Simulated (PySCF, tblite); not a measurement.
# BBr3: Lewis adducts, NMR shifts

What do calculations give for the Lewis adducts, NMR shifts of BBr3 (`BrB(Br)Br`)?

Computed with tblite 0.8.0 and PySCF 2.14.0 and routines of our own; the level stands in each step. Atoms count from 0.

### 1 The system as given

4 atoms, charge 0, multiplicity 1; geometry from: start built from the parent or by distance geometry.

### 2 Relaxing the molecule with GFN2-xTB

Job settings and geometry (Å):

```
{"job": {"kind": "relax", "xc": "GFN2-xTB", "basis": "xTB"}, "charge": 0, "multiplicity": 1}
Br     1.939200    -0.374600    -0.223000
B     -0.058000    -0.060900    -0.510200
Br    -0.659100     1.820500    -0.667600
Br    -1.201700    -1.375500     0.483500
```

Run with:

```bash
> OMP_NUM_THREADS=1 python redox_run.py task.json out
```

One launch serves the whole session: the jobs run in the order shown.

Log:

```text
step      E/eV     max force
  0    -368.63655    2.088
  1    -368.81864    1.838
  2    -369.11962    1.793
  3    -369.20500    0.721
  4    -369.22081    0.595
  5    -369.26552    0.382
  6    -369.27305    0.178
  7    -369.27397    0.056
  8    -369.27410    0.010
```

The steps of the relaxation:

```
step  energy from step 0 (eV)  largest force (eV/Å)
   0                   0.0000                2.0878
   1                  -0.1821                1.8384
   2                  -0.4831                1.7927
   3                  -0.5684                0.7209
   4                  -0.5843                0.5955
   5                  -0.6290                0.3815
   6                  -0.6365                0.1782
   7                  -0.6374                0.0562
   8                  -0.6375                0.0099
```

Distances of close pairs at the start and the end, largest changes first:

```
  bond  before (Å)  after (Å)  change (Å)
Br0–B1       2.042      1.878      -0.164
B1–Br3       2.006      1.879      -0.127
B1–Br2       1.981      1.878      -0.103
```

The next job starts from the end point, and lists it.

### 3 Infrared spectrum with GFN2-xTB

Job settings and geometry (Å):

```
{"job": {"kind": "ir", "xc": "GFN2-xTB", "basis": "xTB"}, "charge": 0, "multiplicity": 1}
Br     1.844417    -0.363942    -0.320887
B      0.005030     0.003388    -0.228923
Br    -0.642785     1.694372    -0.728588
Br    -1.186193    -1.324272     0.361050
```

Log:

```text
mode    cm-1     km/mol
  1     140.1     10.87
  2     140.4     10.85
  3     270.4      0.00
  4     322.4    106.21
  5     741.1     59.06
  6     742.5     59.07
ZPE 14.097  H(298)-E 30.226  G(298)-E -67.163 kJ/mol  S 326.64 J/(mol K)
```

Which atoms move in the most intense modes:

```
cm⁻¹  km/mol                         atoms
 140    10.9  Br2 35 %, Br3 32 %, Br0 31 %
 140    10.8  Br0 34 %, Br3 33 %, Br2 30 %
 322   106.2                       B1 96 %
 741    59.1                       B1 93 %
 742    59.1                       B1 93 %
```

### 4 Optimising the geometry at PBE0-D3(BJ)/ma-def2-SVP

Job settings and geometry (Å):

```
{"job": {"xc": "PBE0", "basis": "ma-def2-SVP", "d3": "d3bj", "grid": 1, "kind": "geom"}, "charge": 0, "multiplicity": 1}
Br     1.844417    -0.363942    -0.320887
B      0.005030     0.003388    -0.228923
Br    -0.642785     1.694372    -0.728588
Br    -1.186193    -1.324272     0.361050
```

Log:

```text
step   0  E = -7745.55557745  max force = 0.010379
step   1  E = -7745.55616450  max force = 0.001790
step   2  E = -7745.55618643  max force = 0.000105
step   3  E = -7745.55619008  max force = 0.000100
optimisation converged
```

Wall time 31 s (1 thread of Arm Neoverse V1, shared host).

Step by step:

```
step  energy from step 0 (eV)  largest force component (eV/Å)
   0                   0.0000                          0.5337
   1                  -0.0160                          0.0920
   2                  -0.0166                          0.0054
   3                  -0.0167                          0.0051
```

Close pairs (by a distance rule), those that changed most:

```
  bond  before (Å)  after (Å)  change (Å)
Br0–B1       1.878      1.899      +0.021
B1–Br2       1.878      1.900      +0.021
B1–Br3       1.879      1.899      +0.021
```

The next job starts from the end point, and lists it.

```
                         at the end point                value
  point group (found at 0.08 Å tolerance)                  D3h
rotational constants (GHz, main isotopes)  1.184, 1.182, 0.592
                        dipole moment (D)                 0.00
```

### 5 Single point (BBr₃): wB97X-D3(BJ)/ma-def2-TZVP

Geometry: PBE0-D3(BJ)/ma-def2-SVP.

Job settings and geometry (Å):

```
{"job": {"kind": "sp", "xc": "wB97X", "basis": "ma-def2-TZVP", "d3": "d3bj", "grid": 2}, "charge": 0, "multiplicity": 1}
Br     1.870328    -0.350891    -0.289953
B      0.005101     0.002667    -0.229080
Br    -0.655807     1.706020    -0.749175
Br    -1.197958    -1.347698     0.351542
```

Log:

```text
coarse grid: 27176 points
cycle   1  E = -7747.1108516601  dE = -2.556e+00  |g| = 6.062e-01  |ddm| = 2.014e+00
cycle   2  E = -7747.1204196253  dE = -9.568e-03  |g| = 5.458e-01  |ddm| = 8.069e-01
cycle   3  E = -7747.1900307283  dE = -6.961e-02  |g| = 8.667e-02  |ddm| = 3.977e-01
cycle   4  E = -7747.1912826945  dE = -1.252e-03  |g| = 2.127e-02  |ddm| = 6.130e-02
cycle   5  E = -7747.1914296243  dE = -1.469e-04  |g| = 2.867e-03  |ddm| = 3.070e-02
cycle   6  E = -7747.1914344935  dE = -4.869e-06  |g| = 6.384e-04  |ddm| = 7.133e-03
final grid: 50432 points
cycle   7  E = -7747.1914700118  dE = -1.755e-07  |g| = 3.751e-04  |ddm| = 1.553e-03
cycle   8  E = -7747.1914700366  dE = -2.484e-08  |g| = 2.662e-04  |ddm| = 5.666e-04
cycle   9  E = -7747.1914700444  dE = -7.856e-09  |g| = 3.576e-05  |ddm| = 1.740e-04
converged SCF energy = -7747.1914700444
```

Run time: 9.7 s. Hardware: 1 thread of Arm Neoverse V1, shared host; peak memory 0.73 GiB.

### 6 Geometry optimisation with GFN2-xTB

This step treats BHBr3−, `Br[BH-](Br)Br`.

Job settings and geometry (Å):

```
{"job": {"kind": "relax", "xc": "GFN2-xTB", "basis": "xTB"}, "charge": -1, "multiplicity": 1}
Br     1.886600    -0.357000    -0.295200
B     -0.005600     0.011300    -0.252100
Br    -0.638400     1.698400    -0.746000
Br    -1.200500    -1.333100     0.330900
H      0.002500    -0.516100    -1.321600
```

Log:

```text
step      E/eV     max force
  0    -389.21568    4.192
  1    -390.01420    2.943
  2    -391.00408    1.911
  3    -391.14309    1.086
  4    -391.23772    1.021
  5    -391.33070    1.019
  6    -391.44982    0.760
  7    -391.50976    0.659
  8    -391.52457    0.295
  9    -391.52755    0.122
 10    -391.52798    0.092
 11    -391.52854    0.073
 12    -391.52889    0.074
 13    -391.52908    0.036
 14    -391.52913    0.021
 15    -391.52917    0.024
 16    -391.52922    0.026
 17    -391.52925    0.023
 18    -391.52927    0.015
 19    -391.52928    0.011
 20    -391.52928    0.009
```

The steps of the relaxation:

```
step  energy from step 0 (eV)  largest force (eV/Å)
   0                   0.0000                4.1917
   1                  -0.7985                2.9426
   2                  -1.7884                1.9110
   3                  -1.9274                1.0862
   4                  -2.0220                1.0210
   5                  -2.1150                1.0185
   6                  -2.2341                0.7605
   7                  -2.2941                0.6586
   8                  -2.3089                0.2947
   9                  -2.3119                0.1219
  10                  -2.3123                0.0920
  11                  -2.3129                0.0734
  12                  -2.3132                0.0739
  13                  -2.3134                0.0360
  14                  -2.3134                0.0209
  15                  -2.3135                0.0242
  16                  -2.3135                0.0259
  17                  -2.3136                0.0232
  18                  -2.3136                0.0149
  19                  -2.3136                0.0114
  20                  -2.3136                0.0088
```

Distances of close pairs at the start and the end, largest changes first:

```
  bond  before (Å)  after (Å)  change (Å)
B1–Br2       1.868      2.020      +0.151
B1–Br3       1.891      2.020      +0.130
Br0–B1       1.928      2.020      +0.092
 B1–H4       1.192      1.194      +0.002
```

The next job starts from the end point, and lists it.

### 7 Infrared spectrum with GFN2-xTB

Job settings and geometry (Å):

```
{"job": {"kind": "ir", "xc": "GFN2-xTB", "basis": "xTB"}, "charge": -1, "multiplicity": 1}
Br     1.923891    -0.278156    -0.007194
B     -0.002764    -0.152262    -0.602592
Br    -0.614025     1.772220    -0.556614
Br    -1.171418    -1.275883     0.603275
H     -0.091082    -0.562349    -1.720804
```

Log:

```text
mode    cm-1     km/mol
  1     121.7      4.38
  2     121.8      4.29
  3     182.9      6.91
  4     472.7      6.42
  5     473.3      6.19
  6     492.7     22.87
  7    1060.5    275.81
  8    1060.8    271.94
  9    2427.2     86.38
ZPE 38.362  H(298)-E 55.506  G(298)-E -45.731 kJ/mol  S 339.55 J/(mol K)
```

The strongest bands and the atoms that carry them (share of the mass-weighted mode):

```
cm⁻¹  km/mol                         atoms
 122     4.4  Br3 34 %, Br2 33 %, Br0 31 %
 183     6.9  Br2 32 %, Br3 32 %, Br0 32 %
 473     6.4                       B1 88 %
 473     6.2                       B1 88 %
 493    22.9                       B1 84 %
1060   275.8                       H4 94 %
1061   271.9                       H4 94 %
2427    86.4                       H4 93 %
```

### 8 Optimising the geometry at PBE0-D3(BJ)/ma-def2-SVP

This step treats BHBr₃−, `Br[BH-](Br)Br`.

Job settings and geometry (Å):

```
{"job": {"xc": "PBE0", "basis": "ma-def2-SVP", "d3": "d3bj", "grid": 1, "kind": "geom"}, "charge": -1, "multiplicity": 1}
Br     1.923891    -0.278156    -0.007194
B     -0.002764    -0.152262    -0.602592
Br    -0.614025     1.772220    -0.556614
Br    -1.171418    -1.275883     0.603275
H     -0.091082    -0.562349    -1.720804
```

Log:

```text
step   0  E = -7746.25383058  max force = 0.006309
step   1  E = -7746.25425318  max force = 0.000687
step   2  E = -7746.25425872  max force = 0.000209
optimisation converged
```

Wall time 26 s (1 thread of Arm Neoverse V1, shared host); peak memory 0.54 GiB.

Step by step:

```
step  energy from step 0 (eV)  largest force component (eV/Å)
   0                   0.0000                          0.3244
   1                  -0.0115                          0.0353
   2                  -0.0117                          0.0107
```

Close pairs (by a distance rule), those that changed most:

```
  bond  before (Å)  after (Å)  change (Å)
B1–Br2       2.020      2.040      +0.020
Br0–B1       2.020      2.040      +0.020
B1–Br3       2.020      2.039      +0.019
 B1–H4       1.194      1.208      +0.014
```

The end geometry stands in the next job.

```
                         at the end point                value
  point group (found at 0.08 Å tolerance)                  C3v
rotational constants (GHz, main isotopes)  1.126, 1.125, 0.573
```

### 9 Single point (BHBr3−): wB97X-D3(BJ)/ma-def2-TZVP

Geometry: PBE0-D3(BJ)/ma-def2-SVP.

Job settings and geometry (Å):

```
{"job": {"kind": "sp", "xc": "wB97X", "basis": "ma-def2-TZVP", "d3": "d3bj", "grid": 2}, "charge": -1, "multiplicity": 1}
Br     1.940244    -0.220402     0.032406
B      0.001953    -0.153104    -0.600684
Br    -0.674881     1.770995    -0.578363
Br    -1.166806    -1.319840     0.595874
H     -0.055811    -0.574307    -1.731901
```

Log:

```text
coarse grid: 29648 points
cycle   1  E = -7747.8508373713  dE = -3.043e+00  |g| = 4.742e-01  |ddm| = 1.957e+00
cycle   2  E = -7747.8803178191  dE = -2.948e-02  |g| = 2.741e-01  |ddm| = 6.294e-01
cycle   3  E = -7747.8962332821  dE = -1.592e-02  |g| = 7.475e-02  |ddm| = 2.367e-01
cycle   4  E = -7747.8978453794  dE = -1.612e-03  |g| = 1.572e-02  |ddm| = 6.480e-02
cycle   5  E = -7747.8979904705  dE = -1.451e-04  |g| = 4.654e-03  |ddm| = 4.181e-02
cycle   6  E = -7747.8979987084  dE = -8.238e-06  |g| = 1.606e-03  |ddm| = 9.998e-03
final grid: 55808 points
cycle   7  E = -7747.8979532216  dE = -1.036e-06  |g| = 1.102e-03  |ddm| = 3.771e-03
cycle   8  E = -7747.8979534195  dE = -1.979e-07  |g| = 8.619e-04  |ddm| = 1.738e-03
cycle   9  E = -7747.8979534932  dE = -7.368e-08  |g| = 1.090e-04  |ddm| = 5.149e-04
cycle  10  E = -7747.8979535089  dE = -1.572e-08  |g| = 6.129e-05  |ddm| = 5.777e-04
cycle  11  E = -7747.8979535103  dE = -1.350e-09  |g| = 8.156e-06  |ddm| = 1.093e-04
converged SCF energy = -7747.8979535103
```

It took 12 s on 1 thread of Arm Neoverse V1, shared host; peak memory 0.78 GiB.

### 10 Single point (BHBr3−): wB97X-D3(BJ)/ma-def2-TZVP in benzonitrile

Geometry: PBE0-D3(BJ)/ma-def2-SVP.

Job settings and geometry (Å):

```
{"job": {"kind": "sp", "xc": "wB97X", "basis": "ma-def2-TZVP", "d3": "d3bj", "grid": 2, "solvent": "benzonitrile"}, "charge": -1, "multiplicity": 1}
Br     1.940244    -0.220402     0.032406
B      0.001953    -0.153104    -0.600684
Br    -0.674881     1.770995    -0.578363
Br    -1.166806    -1.319840     0.595874
H     -0.055811    -0.574307    -1.731901
```

Log:

```text
final grid: 55808 points
cycle   1  E = -7747.9711969518  dE = -6.557e-04  |g| = 1.912e-02  |ddm| = 1.429e-01
cycle   2  E = -7747.9712667145  dE = -6.976e-05  |g| = 1.344e-02  |ddm| = 5.179e-02
cycle   3  E = -7747.9713188349  dE = -5.212e-05  |g| = 1.932e-03  |ddm| = 1.220e-02
cycle   4  E = -7747.9713208453  dE = -2.010e-06  |g| = 8.953e-04  |ddm| = 8.662e-03
cycle   5  E = -7747.9713210109  dE = -1.656e-07  |g| = 1.517e-04  |ddm| = 2.095e-03
cycle   6  E = -7747.9713210224  dE = -1.151e-08  |g| = 3.645e-05  |ddm| = 6.115e-04
cycle   7  E = -7747.9713210240  dE = -1.612e-09  |g| = 6.867e-06  |ddm| = 2.403e-04
converged SCF energy = -7747.9713210240
```

Wall time 9.4 s (1 thread of Arm Neoverse V1, shared host); peak memory 0.9 GiB.

### 11 Single point (BBr₃): wB97X-D3(BJ)/ma-def2-TZVP in benzonitrile

Geometry: PBE0-D3(BJ)/ma-def2-SVP.

Job settings and geometry (Å):

```
{"job": {"kind": "sp", "xc": "wB97X", "basis": "ma-def2-TZVP", "d3": "d3bj", "grid": 2, "solvent": "benzonitrile"}, "charge": 0, "multiplicity": 1}
Br     1.870328    -0.350891    -0.289953
B      0.005101     0.002667    -0.229080
Br    -0.655807     1.706020    -0.749175
Br    -1.197958    -1.347698     0.351542
```

Log:

```text
final grid: 50432 points
cycle   1  E = -7747.1926198454  dE = -3.872e-05  |g| = 2.655e-03  |ddm| = 4.191e-02
cycle   2  E = -7747.1926233452  dE = -3.500e-06  |g| = 1.694e-03  |ddm| = 9.516e-03
cycle   3  E = -7747.1926243049  dE = -9.596e-07  |g| = 6.432e-04  |ddm| = 2.361e-03
cycle   4  E = -7747.1926245436  dE = -2.387e-07  |g| = 1.413e-04  |ddm| = 2.040e-03
cycle   5  E = -7747.1926245532  dE = -9.582e-09  |g| = 4.401e-05  |ddm| = 2.761e-04
converged SCF energy = -7747.1926245532
```

It took 7.1 s on 1 thread of Arm Neoverse V1, shared host; peak memory 0.83 GiB.

### 12 Single point (H−): wB97X-D3(BJ)/aug-cc-pVQZ in benzonitrile

Geometry: atom.

Job settings and geometry (Å):

```
{"job": {"kind": "sp", "xc": "wB97X", "basis": "aug-cc-pVQZ", "d3": "d3bj", "grid": 2, "solvent": "benzonitrile"}, "charge": -1, "multiplicity": 1}
H      0.000000     0.000000     0.000000
```

Log:

```text
final grid: 5376 points
cycle   1  E = -0.6576847713  dE = -2.428e-02  |g| = 6.371e-02  |ddm| = 5.340e-01
cycle   2  E = -0.6613275535  dE = -3.643e-03  |g| = 2.296e-02  |ddm| = 2.402e-01
cycle   3  E = -0.6620484701  dE = -7.209e-04  |g| = 2.187e-03  |ddm| = 1.382e-01
cycle   4  E = -0.6620569815  dE = -8.511e-06  |g| = 1.041e-04  |ddm| = 1.565e-02
cycle   5  E = -0.6620569855  dE = -3.985e-09  |g| = 1.334e-05  |ddm| = 4.260e-04
converged SCF energy = -0.6620569855
```

Wall time 0.06 s (1 thread of Arm Neoverse V1, shared host).

### 13 Optimising the geometry with GFN2-xTB

This step treats BBr3F−, `F[B-](Br)(Br)Br`.

Job settings and geometry (Å):

```
{"job": {"kind": "relax", "xc": "GFN2-xTB", "basis": "xTB"}, "charge": -1, "multiplicity": 1}
Br     1.886600    -0.357000    -0.295200
B     -0.005600     0.011300    -0.252100
Br    -0.638400     1.698400    -0.746000
Br    -1.200500    -1.333100     0.330900
F     -0.093300     0.479000     1.179500
```

Log:

```text
step      E/eV     max force
  0    -505.20486    4.364
  1    -506.00859    3.691
  2    -507.30155    1.837
  3    -507.42337    0.825
  4    -507.46651    0.828
  5    -507.61296    0.703
  6    -507.65328    0.468
  7    -507.67188    0.271
  8    -507.67427    0.150
  9    -507.67520    0.121
 10    -507.67591    0.110
 11    -507.67677    0.097
 12    -507.67704    0.041
 13    -507.67712    0.029
 14    -507.67718    0.040
 15    -507.67728    0.051
 16    -507.67736    0.038
 17    -507.67739    0.016
 18    -507.67739    0.010
 19    -507.67740    0.007
```

Step by step:

```
step  energy from step 0 (eV)  largest force (eV/Å)
   0                   0.0000                4.3637
   1                  -0.8037                3.6909
   2                  -2.0967                1.8366
   3                  -2.2185                0.8255
   4                  -2.2617                0.8275
   5                  -2.4081                0.7026
   6                  -2.4484                0.4677
   7                  -2.4670                0.2709
   8                  -2.4694                0.1504
   9                  -2.4703                0.1209
  10                  -2.4710                0.1097
  11                  -2.4719                0.0971
  12                  -2.4722                0.0415
  13                  -2.4723                0.0287
  14                  -2.4723                0.0400
  15                  -2.4724                0.0510
  16                  -2.4725                0.0377
  17                  -2.4725                0.0164
  18                  -2.4725                0.0100
  19                  -2.4725                0.0075
```

Distances of close pairs at the start and the end, largest changes first:

```
  bond  before (Å)  after (Å)  change (Å)
B1–Br2       1.868      2.035      +0.166
 B1–F4       1.509      1.358      -0.150
B1–Br3       1.891      2.035      +0.144
Br0–B1       1.928      2.034      +0.106
```

The final coordinates are the input of the step that follows.

### 14 Vibrational analysis with GFN2-xTB

Job settings and geometry (Å):

```
{"job": {"kind": "ir", "xc": "GFN2-xTB", "basis": "xTB"}, "charge": -1, "multiplicity": 1}
Br     1.855337    -0.411807    -0.446567
B     -0.003690     0.141369     0.166890
Br    -0.696729     1.646809    -1.013732
Br    -1.265010    -1.452084     0.057781
F      0.058889     0.574376     1.452734
```

Log:

```text
mode    cm-1     km/mol
  1     116.4      2.75
  2     116.4      2.69
  3     171.5      4.48
  4     237.6     12.55
  5     237.7     12.51
  6     336.5      7.76
  7     521.6     93.65
  8     522.2     93.47
  9     999.3    286.78
ZPE 19.495  H(298)-E 39.525  G(298)-E -67.514 kJ/mol  S 359.01 J/(mol K)
```

Which atoms move in the most intense modes:

```
cm⁻¹  km/mol                         atoms
 116     2.8  Br3 34 %, Br2 33 %, Br0 25 %
 172     4.5  Br0 29 %, Br2 29 %, Br3 29 %
 238    12.6             F4 67 %, Br3 20 %
 238    12.5   F4 67 %, Br0 17 %, Br2 13 %
 336     7.8              F4 50 %, B1 27 %
 522    93.7                       B1 91 %
 522    93.5                       B1 91 %
 999   286.8              B1 65 %, F4 35 %
```

### 15 Relaxing the molecule at PBE0-D3(BJ)/ma-def2-SVP

This step treats BBr₃F−, `F[B-](Br)(Br)Br`.

Job settings and geometry (Å):

```
{"job": {"xc": "PBE0", "basis": "ma-def2-SVP", "d3": "d3bj", "grid": 1, "kind": "geom"}, "charge": -1, "multiplicity": 1}
Br     1.855337    -0.411807    -0.446567
B     -0.003690     0.141369     0.166890
Br    -0.696729     1.646809    -1.013732
Br    -1.265010    -1.452084     0.057781
F      0.058889     0.574376     1.452734
```

Log:

```text
step   0  E = -7845.39973116  max force = 0.006020
step   1  E = -7845.39995896  max force = 0.000708
step   2  E = -7845.39996461  max force = 0.000344
optimisation converged
```

It took 34 s on 1 thread of Arm Neoverse V1, shared host; peak memory 0.64 GiB.

Step by step:

```
step  energy from step 0 (eV)  largest force component (eV/Å)
   0                   0.0000                          0.3096
   1                  -0.0062                          0.0364
   2                  -0.0064                          0.0177
```

Distances of close pairs at the start and the end, largest changes first:

```
  bond  before (Å)  after (Å)  change (Å)
B1–Br3       2.035      2.049      +0.014
Br0–B1       2.034      2.048      +0.014
B1–Br2       2.035      2.049      +0.014
 B1–F4       1.358      1.364      +0.006
```

The final coordinates are the input of the step that follows.

```
                         at the end point                value
  point group (found at 0.08 Å tolerance)                  C3v
rotational constants (GHz, main isotopes)  0.977, 0.975, 0.573
```

### 16 Single point (BBr₃F−): wB97X-D3(BJ)/ma-def2-TZVP

Geometry: PBE0-D3(BJ)/ma-def2-SVP.

Job settings and geometry (Å):

```
{"job": {"kind": "sp", "xc": "wB97X", "basis": "ma-def2-TZVP", "d3": "d3bj", "grid": 2}, "charge": -1, "multiplicity": 1}
Br     1.874335    -0.451614    -0.362181
B     -0.008717     0.148992     0.174598
Br    -0.637559     1.620511    -1.104330
Br    -1.291081    -1.445096     0.055993
F      0.009103     0.626734     1.451851
```

Log:

```text
coarse grid: 32480 points
cycle   1  E = -7847.1616555861  dE = -2.844e+00  |g| = 7.036e-01  |ddm| = 2.069e+00
cycle   2  E = -7847.1799612737  dE = -1.831e-02  |g| = 6.886e-01  |ddm| = 7.822e-01
cycle   3  E = -7847.2514582497  dE = -7.150e-02  |g| = 8.434e-02  |ddm| = 3.282e-01
cycle   4  E = -7847.2525822558  dE = -1.124e-03  |g| = 1.829e-02  |ddm| = 6.799e-02
cycle   5  E = -7847.2526939729  dE = -1.117e-04  |g| = 9.940e-03  |ddm| = 3.916e-02
cycle   6  E = -7847.2527215493  dE = -2.758e-05  |g| = 1.696e-03  |ddm| = 1.283e-02
cycle   7  E = -7847.2527228820  dE = -1.333e-06  |g| = 7.500e-04  |ddm| = 5.515e-03
final grid: 62040 points
cycle   8  E = -7847.2527049470  dE = -1.303e-07  |g| = 6.011e-04  |ddm| = 1.935e-03
cycle   9  E = -7847.2527049670  dE = -1.997e-08  |g| = 5.321e-04  |ddm| = 8.354e-04
cycle  10  E = -7847.2527049986  dE = -3.166e-08  |g| = 5.105e-05  |ddm| = 2.833e-04
cycle  11  E = -7847.2527049997  dE = -1.057e-09  |g| = 2.801e-05  |ddm| = 1.230e-04
converged SCF energy = -7847.2527049997
```

Wall time 17 s (1 thread of Arm Neoverse V1, shared host); peak memory 0.97 GiB.

[end of part 1 of 3]
